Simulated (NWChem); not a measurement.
```csv
,SMILES,formula,geometry optimised at
A,IB(I)I,BI3,PBE0/def2-SVP
B,OCCO,C2H6O2,PBE0/def2-SVP
C,FSF,SF2,PBE0/def2-SVP
D,FC(Br)(Br)Br,CBr3F,PBE0/def2-SVP
```

### Question
Rank by dipole moment, lowest first, as NWChem gives it at Hartree-Fock/def2-TZVPD; def2 core potentials past Kr. Flexible species stand in one conformer each, which need not be the lowest.

### Answer
A (0.00 D), D (0.54 D), C (1.43 D), B (2.74 D)
